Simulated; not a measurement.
**InPbS2: a trial structure relaxed**

Where does InPbS2 go from the start given, chalcopyrite type (I-42d, No. 122)?

Computed with an electronic-structure code (DFT PBE, scalar-relativistic, plane waves, PAW, unless a step's input says otherwise).

## Step 1: The starting structure

It takes space group I-42d (No. 122, tetragonal). The conventional cell has a = 6.023 Å, b = 6.023 Å, c = 11.869 Å, α = 90.00°, β = 90.00°, γ = 90.00°. In (site symmetry -4) is surrounded by 4 S at 2.57 Å. Pb (site symmetry -4) is surrounded by 4 S at 2.62 Å. Around S (site symmetry 2) lie 2 In at 2.57 Å and 2 Pb at 2.62 Å.

As a file:

```cif
data_structure
_symmetry_space_group_name_H-M 'P 1'
_symmetry_Int_Tables_number 1
_cell_length_a 7.3049
_cell_length_b 7.3049
_cell_length_c 7.3049
_cell_angle_alpha 131.304
_cell_angle_beta 131.304
_cell_angle_gamma 71.331
_cell_volume 215.31
loop_
_atom_site_label
_atom_site_type_symbol
_atom_site_fract_x
_atom_site_fract_y
_atom_site_fract_z
_atom_site_occupancy
In1 In 0.50000 0.50000 0.00000 1
In2 In 0.25000 0.75000 0.50000 1
Pb1 Pb 0.00000 0.00000 0.00000 1
Pb2 Pb 0.75000 0.25000 0.50000 1
S1 S 0.37500 0.38240 0.50740 1
S2 S 0.61760 0.12500 0.99260 1
S3 S 0.87500 0.86760 0.49260 1
S4 S 0.13240 0.62500 0.00740 1
```

## Step 2: Probe: one point at the start

Contents of input.yaml:

```yaml
crystal:
  lattice:
    - [-3.011646589, 3.011646589, 5.9347454839]
    - [3.011646589, -3.011646589, 5.9347454839]
    - [3.011646589, 3.011646589, -5.9347454839]
  atoms:
    - { symbol: In, position: [0.5, 0.5, 0.0] }
    - { symbol: In, position: [0.25, 0.75, 0.5] }
    - { symbol: Pb, position: [0.0, 0.0, 0.0] }
    - { symbol: Pb, position: [0.75, 0.25, 0.5] }
    - { symbol: S, position: [0.375, 0.3824, 0.5074] }
    - { symbol: S, position: [0.6176, 0.125, 0.9926] }
    - { symbol: S, position: [0.875, 0.8676, 0.4926] }
    - { symbol: S, position: [0.1324, 0.625, 0.0074] }
basis:
  ecutwfc: 420
kpoints:
  mp_grid: { grid: [4, 4, 4] }
hamiltonian:
  xc: pbe
scf:
  occupations: { method: gaussian, width: 0.1 }
  lower_state_search: "off"
output:
  forces: true
  stress: true
  eigenvalues: true
```

On the command line:

```
$ dft run input.yaml --threads 1 --pin off --max-ram 2560MiB --backend cpu --events-out ev --progress --plain --runs-dir out
```

Output, shortened:

```text
[...]
SCF converged after 8 iterations
Free energy (F): -38617.131004 eV
[...]
E sigma→0 (E₀):  -38617.115587 eV
Entropy (-TS):   -0.030833 eV (-3.854 meV/atom)
Fermi energy:    8.461022 eV
[...]
--- Forces (eV/Å), atoms counted from 1 ---
  atom   1  In     0.00000000     0.00000000     0.00000000
  atom   2  In     0.00000000    -0.00000000    -0.00000000
  atom   3  Pb     0.00000000     0.00000000     0.00000000
  atom   4  Pb     0.00000000    -0.00000000     0.00000000
  atom   5  S      1.43132351     0.00000000     0.00000000
  atom   6  S     -0.00000000    -1.43132351     0.00000000
  atom   7  S     -1.43132351    -0.00000000     0.00000000
  atom   8  S      0.00000000     1.43132351     0.00000000
[...]
--- Stress (GPa, compression-positive) ---
       12.957686      -0.000000      -0.000000
       -0.000000      12.957686      -0.000000
        0.000000      -0.000000      12.800248
  P = ⅓ Tr σ = 12.9052 GPa (129.052 kbar)
--- Band table (eV; the first three rows and the last of 13) ---
[...]
```

It took 14 s on 1 thread of Arm Neoverse V1, shared host; peak memory 0.46 GiB.

From the probe: pressure 12.9 GPa, largest force 1.43 eV/Å, gap on this mesh none (metal). With stress or forces this large, a rough relaxation on a coarse mesh goes ahead of the careful one.

## Step 3: A loose first relaxation

input.yaml, as its differences from that of step 2:

```diff
@@ -27 +27,6 @@
   eigenvalues: true
+relax:
+  adjacent_minimum: "off"
+  f_tol: 0.04
+  max_steps: 70
+  cell: { stress_tol: 0.4 }
```

On the command line:

```
$ dft run input.yaml --threads 1 --pin off --max-ram 2560MiB --backend cpu --events-out ev --progress --plain --runs-dir out
```

Output:

```text
Warning: RAYON_NUM_THREADS=1 ignored (pool sized by the plan → 1); use --threads N
Engine: dft, aarch64-unknown-linux-gnu
Pseudopotentials: kind: paw
Pseudopotential: In, paw, valence charge 13, recommended cutoff 420 eV (normal), In.paw
Pseudopotential: Pb, paw, valence charge 14, recommended cutoff 420 eV (normal), Pb.paw
Pseudopotential: S, paw, valence charge 6, recommended cutoff 420 eV (normal), S.paw
Functional definition: PBE
  parameter kappa = 0.804
  parameter beta = 0.06672455060314922
  exchange = pbe_x(kappa = kappa, mu = beta*pi^2/3)
  correlation = pbe_c(beta = beta)
Crystal: 8 atoms, lattice volume = 215.313 Å³
Basis set: ecut = 420 eV, 4211 PW (Γ), exchange–correlation on 100×100×100 points (8 copies of the dense FFT grid, shifted against one another)
Bands: 47, of which v1, the nominal top of the filled ones, is band 39 counted from 1 (38 counted from 0)
Symmetry: 8 space group operations
Space group: I-42d (ITA 122), of the structure as read, at distance tolerance 6.0e-5 Å
k-points: 13 of 64 (time reversal used)
Non-local potential: In, projectors of the file, l = 0: 2, l = 1: 2, l = 2: 2, l = 3: 2
Non-local potential: Pb, projectors of the file, l = 0: 2, l = 1: 2, l = 2: 2, l = 3: 2
Non-local potential: S, projectors of the file, l = 0: 2, l = 1: 2, l = 2: 2
PAW form: soft (Blöchl's): semilocal exchange-correlation on the pseudo side does not see the compensation charge
PAW one-centre angular grid: In, 590 points (default); XC on 64 Gauss nodes
PAW one-centre angular grid: Pb, 590 points (default); XC on 64 Gauss nodes
PAW one-centre angular grid: S, 110 points (default); XC on 64 Gauss nodes
Initial density: superposition of atomic densities (neutral atoms: chi_scale 0, normalization atom), corrected by the library's trained network
Initial wavefunctions: pseudopotential atomic-orbital guess
Functional: x = pbe(κ = 0.804, μ = 0.2195149727645171), c = pbe(β = 0.06672455060314922)
SCF iter   1: F=—  HF=-38617.133708 eV  |F-HF|=—  |Δ(HF+E_count)|=         —  Δρ=2.56e-3  dr2=2.61e-2  ethr=1.77e-3  ⟨swp⟩=8.4  Hψ=2741  notcnv=0
preconditioner: auto → LDOS  [metal: Δε(μ)=0.024 eV  Ē_g=13.707 eV  σ=0.100 eV  W_gap=0.13  n_scr=36 (ndim 8)  ℏωp=22.3 eV  f_vac=0.023  D(μ)=6.05/eV (n_scr^D=36)  β→1.0]
SCF iter   2: F=—  HF=-38617.131562 eV  |F-HF|=—  |Δ(HF+E_count)|=   2.15e-3  Δρ=1.19e-3  dr2=4.13e-3  ethr=3.35e-5  ⟨swp⟩=2.7  Hψ=1215  notcnv=0
SCF iter   3: F=—  HF=-38617.131213 eV  |F-HF|=—  |Δ(HF+E_count)|=   3.49e-4  Δρ=5.62e-4  dr2=8.74e-4  ethr=5.30e-6  ⟨swp⟩=2.0  Hψ=1092  notcnv=0
SCF iter   4: F=—  HF=-38617.131043 eV  |F-HF|=—  |Δ(HF+E_count)|=   1.70e-4  Δρ=2.20e-4  dr2=1.70e-4  ethr=1.12e-6  ⟨swp⟩=2.0  Hψ=764  notcnv=0
SCF iter   5: F=—  HF=-38617.131011 eV  |F-HF|=—  |Δ(HF+E_count)|=   3.19e-5  Δρ=6.94e-5  dr2=2.36e-5  ethr=2.19e-7  ⟨swp⟩=2.0  Hψ=783  notcnv=0
SCF iter   6: F=—  HF=-38617.131005 eV  |F-HF|=—  |Δ(HF+E_count)|=   6.61e-6  Δρ=2.94e-5  dr2=1.78e-6  ethr=3.02e-8  ⟨swp⟩=2.0  Hψ=970  notcnv=0
SCF iter   7: F=—  HF=-38617.131004 eV  |F-HF|=—  |Δ(HF+E_count)|=   4.35e-7  Δρ=6.00e-6  dr2=1.87e-7  ethr=2.29e-9  ⟨swp⟩=2.0  Hψ=968  notcnv=0
SCF iter   8: F=-38617.131004 eV  HF=-38617.131004 eV  |F-HF|=2.57e-9  |Δ(HF+E_count)|=   6.78e-9  Δρ=1.96e-6  dr2=1.53e-8  ethr=1.28e-10  ⟨swp⟩=11.3  Hψ=2865  notcnv=0
SCF 1 converged in 8 iterations: F = -38617.131004 eV  dr2 = 1.53e-8
relax step   1: F+E_penalty+E_count = -38617.13100409 eV  Δ(F+E_penalty+E_count) = +0.000e0 eV  max|allowed force component| = 1.431e0 eV/Å  Δτ_max = 0.0000 Å  P = +12.905 GPa  Ω = 215.313 Å³  (8 SCF iters, dr2 threshold 1.00e-7 eV, accepted)
Crystal: 8 atoms, lattice volume = 248.335 Å³
Basis set: ecut = 420 eV, 4893 PW (Γ), exchange–correlation on 100×100×100 points (8 copies of the dense FFT grid, shifted against one another)
Initial density: handed on by an earlier stage of this run
Initial wavefunctions: those handed on with the density
iter 1 solved again at ethr=9.13e-5 eV; its pass at ethr=3.10e-3 eV (dr2=7.12e-2 eV) is discarded
SCF iter   1: F=—  HF=-38619.109904 eV  |F-HF|=—  |Δ(HF+E_count)|=         —  Δρ=4.90e-3  dr2=7.16e-2  ethr=9.13e-5  ⟨swp⟩=1.0  Hψ=3704  notcnv=0
preconditioner: auto → LDOS  [metal: Δε(μ)=0.123 eV  Ē_g=13.260 eV  σ=0.100 eV  W_gap=0.47  n_scr=44 (ndim 8)  ℏωp=20.8 eV  f_vac=0.098  D(μ)=2.74/eV (n_scr^D=14)  β→1.0]
SCF iter   2: F=—  HF=-38619.103290 eV  |F-HF|=—  |Δ(HF+E_count)|=   6.61e-3  Δρ=2.33e-3  dr2=1.50e-2  ethr=9.13e-5  ⟨swp⟩=2.0  Hψ=997  notcnv=0
SCF iter   3: F=—  HF=-38619.099280 eV  |F-HF|=—  |Δ(HF+E_count)|=   4.01e-3  Δρ=8.41e-4  dr2=2.25e-3  ethr=1.92e-5  ⟨swp⟩=2.0  Hψ=991  notcnv=0
SCF iter   4: F=—  HF=-38619.098828 eV  |F-HF|=—  |Δ(HF+E_count)|=   4.53e-4  Δρ=1.92e-4  dr2=1.46e-4  ethr=2.88e-6  ⟨swp⟩=2.0  Hψ=991  notcnv=0
SCF iter   5: F=—  HF=-38619.098884 eV  |F-HF|=—  |Δ(HF+E_count)|=   5.66e-5  Δρ=4.99e-5  dr2=1.04e-5  ethr=1.87e-7  ⟨swp⟩=3.0  Hψ=1187  notcnv=0
SCF iter   6: F=—  HF=-38619.098888 eV  |F-HF|=—  |Δ(HF+E_count)|=   4.14e-6  Δρ=2.20e-5  dr2=1.07e-6  ethr=1.34e-8  ⟨swp⟩=2.0  Hψ=1125  notcnv=0
SCF iter   7: F=-38619.098888 eV  HF=-38619.098888 eV  |F-HF|=7.98e-9  |Δ(HF+E_count)|=   1.95e-7  Δρ=3.15e-6  dr2=5.06e-8  ethr=1.03e-9  ⟨swp⟩=7.9  Hψ=2561  notcnv=0
SCF 2 converged in 7 iterations: F = -38619.098888 eV  dr2 = 5.06e-8
relax step   2: F+E_penalty+E_count = -38619.09888841 eV  Δ(F+E_penalty+E_count) = -1.968e0 eV  max|allowed force component| = 2.419e-1 eV/Å  Δτ_max = 0.1339 Å  P = +3.150 GPa  Ω = 248.335 Å³  energy of the carried Pulay correction = -4.767e-3 eV  (7 SCF iters, dr2 threshold 8.00e-7 eV, accepted)
Crystal: 8 atoms, lattice volume = 261.262 Å³
Basis set: ecut = 420 eV, 5005 PW (Γ), exchange–correlation on 100×100×100 points (8 copies of the dense FFT grid, shifted against one another)
iter 1 solved again at ethr=9.57e-6 eV; its pass at ethr=3.10e-3 eV (dr2=7.46e-3 eV) is discarded
SCF iter   1: F=—  HF=-38619.274814 eV  |F-HF|=—  |Δ(HF+E_count)|=         —  Δρ=1.32e-3  dr2=5.54e-3  ethr=9.57e-6  ⟨swp⟩=3.1  Hψ=3619  notcnv=0
preconditioner: auto → LDOS  [metal: Δε(μ)=0.060 eV  Ē_g=13.134 eV  σ=0.100 eV  W_gap=0.33  n_scr=44 (ndim 8)  ℏωp=20.3 eV  f_vac=0.101  D(μ)=3.08/eV (n_scr^D=14)  β→1.0]
SCF iter   2: F=—  HF=-38619.273817 eV  |F-HF|=—  |Δ(HF+E_count)|=   9.97e-4  Δρ=5.17e-4  dr2=5.90e-4  ethr=7.10e-6  ⟨swp⟩=2.0  Hψ=991  notcnv=0
SCF iter   3: F=—  HF=-38619.273765 eV  |F-HF|=—  |Δ(HF+E_count)|=   5.17e-5  Δρ=2.90e-4  dr2=1.98e-4  ethr=7.57e-7  ⟨swp⟩=2.0  Hψ=992  notcnv=0
SCF iter   4: F=—  HF=-38619.273709 eV  |F-HF|=—  |Δ(HF+E_count)|=   5.60e-5  Δρ=9.91e-5  dr2=2.85e-5  ethr=2.53e-7  ⟨swp⟩=2.0  Hψ=924  notcnv=0
SCF iter   5: F=—  HF=-38619.273703 eV  |F-HF|=—  |Δ(HF+E_count)|=   5.84e-6  Δρ=2.69e-5  dr2=2.23e-6  ethr=3.65e-8  ⟨swp⟩=2.0  Hψ=991  notcnv=0
SCF iter   6: F=-38619.273703 eV  HF=-38619.273703 eV  |F-HF|=4.19e-8  |Δ(HF+E_count)|=   2.68e-7  Δρ=5.55e-6  dr2=1.16e-7  ethr=1.03e-9  ⟨swp⟩=7.3  Hψ=2613  notcnv=0
SCF 3 converged in 6 iterations: F = -38619.273703 eV  dr2 = 1.16e-7
relax step   3: F+E_penalty+E_count = -38619.27370307 eV  Δ(F+E_penalty+E_count) = -1.748e-1 eV  max|allowed force component| = 1.980e-2 eV/Å  Δτ_max = 0.0287 Å  P = +0.940 GPa  Ω = 261.262 Å³  energy of the carried Pulay correction = -6.454e-3 eV  (6 SCF iters, dr2 threshold 8.00e-7 eV, accepted)
[... 10 lines left out ...]
relax step   4: F+E_penalty+E_count = -38619.29368863 eV  Δ(F+E_penalty+E_count) = -1.999e-2 eV  max|allowed force component| = 2.754e-2 eV/Å  Δτ_max = 0.0020 Å  P = +0.138 GPa  Ω = 267.263 Å³  energy of the carried Pulay correction = -7.207e-3 eV  (5 SCF iters, dr2 threshold 8.00e-7 eV, accepted)
[... 11 lines left out ...]
relax step   5: F+E_penalty+E_count = -38619.29629764 eV  Δ(F+E_penalty+E_count) = -2.609e-3 eV  max|allowed force component| = 1.860e-2 eV/Å  Δτ_max = 0.0054 Å  P = -0.027 GPa  Ω = 268.811 Å³  energy of the carried Pulay correction = -7.398e-3 eV  (6 SCF iters, accepted)
[... 12 lines left out ...]
relax step   6: F+E_penalty+E_count = -38619.30065745 eV  Δ(F+E_penalty+E_count) = -4.360e-3 eV  max|allowed force component| = 6.468e-3 eV/Å  Δτ_max = 0.0107 Å  P = -0.250 GPa  Ω = 270.864 Å³  energy of the carried Pulay correction = -7.650e-3 eV  (7 SCF iters, accepted)
[... 11 lines left out ...]
relax step   7: F+E_penalty+E_count = -38619.30397342 eV  Δ(F+E_penalty+E_count) = -3.316e-3 eV  max|allowed force component| = 2.614e-2 eV/Å  Δτ_max = 0.0059 Å  P = -0.375 GPa  Ω = 271.307 Å³  energy of the carried Pulay correction = -7.704e-3 eV  (6 SCF iters, accepted)
Basis set: ecut = 420 eV, 5351 PW (Γ), exchange–correlation on 108×108×108 points (8 copies of the dense FFT grid, shifted against one another)
Initial wavefunctions: pseudopotential atomic-orbital guess (no wavefunctions were taken with the density)
iter 1 solved again at ethr=4.35e-7 eV; its pass at ethr=3.10e-3 eV (dr2=3.39e-4 eV) is discarded
SCF iter   1: F=—  HF=-38619.314730 eV  |F-HF|=—  |Δ(HF+E_count)|=         —  Δρ=1.61e-4  dr2=9.24e-6  ethr=4.35e-7  ⟨swp⟩=3.1  Hψ=4062  notcnv=0
preconditioner: auto → LDOS  [insulator: Δε(μ)=0.112 eV  Ē_g=13.040 eV  σ=0.100 eV  W_gap=0.57  n_scr=44 (ndim 8)  ℏωp=19.9 eV  f_vac=0.112  D(μ)=1.80/eV (n_scr^D=10)  ε∞_Penn≈3.3  β→1.0]
SCF iter   2: F=—  HF=-38619.314954 eV  |F-HF|=—  |Δ(HF+E_count)|=   2.24e-4  Δρ=2.61e-5  dr2=1.39e-6  ethr=1.18e-8  ⟨swp⟩=2.0  Hψ=1123  notcnv=0
SCF iter   3: F=—  HF=-38619.314946 eV  |F-HF|=—  |Δ(HF+E_count)|=   8.40e-6  Δρ=1.28e-5  dr2=3.95e-7  ethr=1.78e-9  ⟨swp⟩=2.0  Hψ=1120  notcnv=0
SCF iter   4: F=—  HF=-38619.314946 eV  |F-HF|=—  |Δ(HF+E_count)|=   1.27e-7  Δρ=3.52e-6  dr2=2.56e-8  ethr=5.06e-10  ⟨swp⟩=2.0  Hψ=1057  notcnv=0
SCF iter   5: F=-38619.314946 eV  HF=-38619.314946 eV  |F-HF|=6.77e-10  |Δ(HF+E_count)|=   9.38e-9  Δρ=5.78e-7  dr2=8.90e-10  ethr=6.56e-12  ⟨swp⟩=7.4  Hψ=2710  notcnv=0
SCF 8 converged in 5 iterations: F = -38619.314946 eV  dr2 = 8.90e-10
relax step   8: F+E_penalty+E_count = -38619.31494591 eV  Δ(F+E_penalty+E_count) = -1.097e-2 eV  max|allowed force component| = 2.664e-2 eV/Å  Δτ_max = 0.0000 Å  P = -0.323 GPa  Ω = 271.307 Å³  stress off target by 3.76e-1 GPa  SCF on the basis re-selected at this cell (its energy is not comparable with the rows above)  (5 SCF iters)
basis re-selected at this cell: Δ(F+E_penalty+E_count) = -1.097e-2 eV, ΔP = +0.052 GPa vs the last step (what re-selecting the basis moved, of the pressure what is left beyond the Pulay correction that the steps carried, after the strain that the cell walked since its last selection, with what the two solves' SCF thresholds leave and, on support functions, any second-order correction that the steps lacked; it is no measure of the basis error at this ecutwfc). The dense FFT grid was sized anew with the basis: this SCF ran on 54×54×54 points, the steps before it on 50×50×50, so part of this shift can come from that change (see relax.cell in the input reference). This SCF's stress stands 3.76e-1 GPa from its target on what of the cell is left free (relax.cell.stress_tol is 4.00e-1 GPa) and its largest allowed force component is 2.66e-2 eV/Å (relax.f_tol is 4.00e-2 eV/Å): within both
SCF converged after 5 iterations
Free energy (F): -38619.314946 eV
Harris-Foulkes:  -38619.314946 eV  (|F-HF|=6.77e-10)
Internal energy: -38619.305923 eV  (E = F + TS)
E sigma→0 (E₀):  -38619.310434 eV
Entropy (-TS):   -0.009023 eV (-1.128 meV/atom)
Fermi energy:    5.634762 eV
--- Per-component energies (eV) ---
  E_band       = -439.605181
  E_kinetic    = 1475.476318
  E_local      = -6306.024124  (includes V_loc(G=0)·N_el)
  E_nonlocal   = 1548.739584
  E_hartree    = 2465.856801
  E_xc         = -1257.679794
  E_vxc        = -807.964608  (∫ρ·V_xc dr)
  E_paw        = -31513.485219  (= ΣΔE_a)
  E_vpaw       = -1281.547548  (= ΣTr[D̂ρ^β])
  E_aug_tail   = 0.000152  (compensation charges beyond the density's cutoff)
  E_ewald      = -5032.189641
  E_smearing   = -0.009023  (= −TS)
  E_closure    = 0.000000  (closes the sum)
  Σ components = -38619.314946   (vs F -38619.314946, Δ=0.00e0)
--- Forces (eV/Å), atoms counted from 1 ---
  atom   1  In    -0.00000000     0.00000000    -0.00000000
  atom   2  In    -0.00000000    -0.00000000    -0.00000000
  atom   3  Pb     0.00000000     0.00000000     0.00000000
  atom   4  Pb     0.00000000    -0.00000000     0.00000000
  atom   5  S      0.02664293     0.00000000     0.00000000
  atom   6  S      0.00000000    -0.02664293    -0.00000000
  atom   7  S     -0.02664293     0.00000000     0.00000000
  atom   8  S      0.00000000     0.02664293     0.00000000
  max |Σ_I F_I| component: 1.73e-17 eV/Å
--- Stress (GPa, compression-positive) ---
       -0.376456       0.000000      -0.000000
        0.000000      -0.376456      -0.000000
       -0.000000      -0.000000      -0.217033
  P = ⅓ Tr σ = -0.3233 GPa (-3.233 kbar)
--- Band table (eV; the first three rows and the last of 13) ---
  k-point 0: bands = ["-12.0781", "-12.0781", "-12.0717", "-12.0519", "-12.0519", "-12.0483", "-12.0446", "-12.0404", "-12.0343", "-12.0303", "-9.4234", "-9.4234", "-9.3997", "-9.2970", "-9.2897", "-9.2897", "-9.2510", "-9.2452", "-9.2347", "-9.2315", "-7.9194", "-7.0126", "-6.9131", "-6.9131", "-3.3285", "-2.8403", "-0.9104", "1.3201", "1.4895", "1.5257", "1.5471", "1.5471", "1.9624", "1.9624", "2.8344", "3.0311", "3.0311", "4.0227", "5.5893", "5.8353", "6.8424", "7.1707", "7.1707", "7.5238", "7.5238", "7.5985", "8.3341"]
  k-point 1: bands = ["-12.0773", "-12.0762", "-12.0712", "-12.0571", "-12.0522", "-12.0486", "-12.0435", "-12.0405", "-12.0331", "-12.0304", "-9.4276", "-9.4116", "-9.4039", "-9.3154", "-9.2962", "-9.2914", "-9.2493", "-9.2454", "-9.2332", "-9.2302", "-7.6803", "-7.0671", "-7.0587", "-6.9949", "-3.2395", "-2.8374", "-0.7884", "0.4017", "1.3526", "1.5983", "1.6082", "2.0902", "2.1400", "2.1906", "2.4012", "2.9347", "3.5325", "3.9710", "5.0981", "6.0835", "6.9824", "7.0008", "7.5535", "7.6893", "7.7474", "7.9336", "8.4234"]
  k-point 2: bands = ["-12.0756", "-12.0756", "-12.0659", "-12.0659", "-12.0510", "-12.0510", "-12.0416", "-12.0416", "-12.0311", "-12.0311", "-9.4223", "-9.4223", "-9.3651", "-9.3651", "-9.2943", "-9.2943", "-9.2466", "-9.2466", "-9.2307", "-9.2307", "-7.2216", "-7.2216", "-7.1854", "-7.1854", "-3.0468", "-3.0468", "-0.4838", "-0.4838", "1.4792", "1.4792", "2.3855", "2.3855", "2.5729", "2.5729", "2.6127", "2.6127", "3.1402", "3.1402", "5.2595", "5.2595", "7.5364", "7.5364", "7.6278", "7.6278", "8.0612", "8.0612", "8.8690"]
  k-point 12: bands = ["-12.0833", "-12.0833", "-12.0602", "-12.0602", "-12.0465", "-12.0465", "-12.0440", "-12.0440", "-12.0308", "-12.0308", "-9.4273", "-9.4273", "-9.3565", "-9.3565", "-9.2837", "-9.2837", "-9.2507", "-9.2507", "-9.2291", "-9.2291", "-7.5070", "-7.5070", "-6.9217", "-6.9217", "-3.0224", "-3.0224", "-0.1624", "-0.1624", "1.7469", "1.7469", "1.7694", "1.7694", "2.3834", "2.3834", "2.4419", "2.4419", "3.7178", "3.7178", "5.7111", "5.7111", "5.7928", "5.7928", "6.5741", "6.5741", "8.5276", "8.5276", "9.1489"]
--- Relaxed structure (7 steps of the walk, 7 accepted, 1 SCFs on fresh bases) ---
  F+E_penalty+E_count = -38619.31494591 eV   max|allowed force component| = 2.664e-2 eV/Å   (the final SCF, on the basis selected at the relaxed cell)
  cell:  # Å, volume = 271.3070 Å³
    - [-3.1809176709154157, 3.1809176709154157, 6.7034149716480576]
    - [3.1809176709154157, -3.1809176709154157, 6.7034149716480576]
    - [3.1809176709154157, 3.1809176709154157, -6.7034149716480576]
  atoms:
    - { symbol: In, position: [0.5, 0.5, 1.8000156068197477e-20] }
    - { symbol: In, position: [0.24999999999999997, 0.7500000000000001, 0.5000000000000001] }
    - { symbol: Pb, position: [-1.8000156068201835e-20, 3.600031213641161e-20, 1.800015606820964e-20] }
    - { symbol: Pb, position: [0.7500000000000001, 0.24999999999999997, 0.5000000000000001] }
    - { symbol: S, position: [0.37500000000000006, 0.4060681526306644, 0.5310681526306644] }
    - { symbol: S, position: [0.5939318473693361, 0.125, 0.9689318473693361] }
    - { symbol: S, position: [0.875, 0.8439318473693357, 0.4689318473693357] }
    - { symbol: S, position: [0.15606815263066426, 0.625, 0.031068152630664314] }
```

Wall time 2.1 min (1 thread of Arm Neoverse V1, shared host); peak memory 0.53 GiB.

Step by step:

```
step  energy from step 1 (eV/cell)  largest force component (eV/Å)  pressure (GPa)  volume (Å³)
   1                        0.0000                          1.4313           12.91       215.31
   2                       -1.9679                          0.2419            3.15       248.34
   3                       -2.1427                          0.0198            0.94       261.26
   4                       -2.1627                          0.0275            0.14       267.26
   5                       -2.1653                          0.0186           -0.03       268.81
   6                       -2.1697                          0.0065           -0.25       270.86
   7                       -2.1730                          0.0261           -0.37       271.31
   8                       -2.1839                          0.0266           -0.32       271.31
```

Step 1 is the start. Step 8 repeats the geometry before it on a plane-wave basis chosen anew for that cell, so its energy need not be comparable with the rows above.

Lengths and angles in the start's conventional setting:

|  | before | after | change |
| --- | --- | --- | --- |
| a (Å) | 6.023 | 6.362 | +5.6 % |
| b (Å) | 6.023 | 6.362 | +5.6 % |
| c (Å) | 11.869 | 13.407 | +13.0 % |
| volume (Å³/atom) | 26.91 | 33.91 | +26.0 % |
| shortest distance (Å) | 2.570 | 2.698 | +5.0 % |
| space group (0.01 Å) | I-42d | I-42d | same |

Forces and stress were held to the start's 8 operations: a distortion of lower symmetry was not tested.

[end of part 1 of 2]
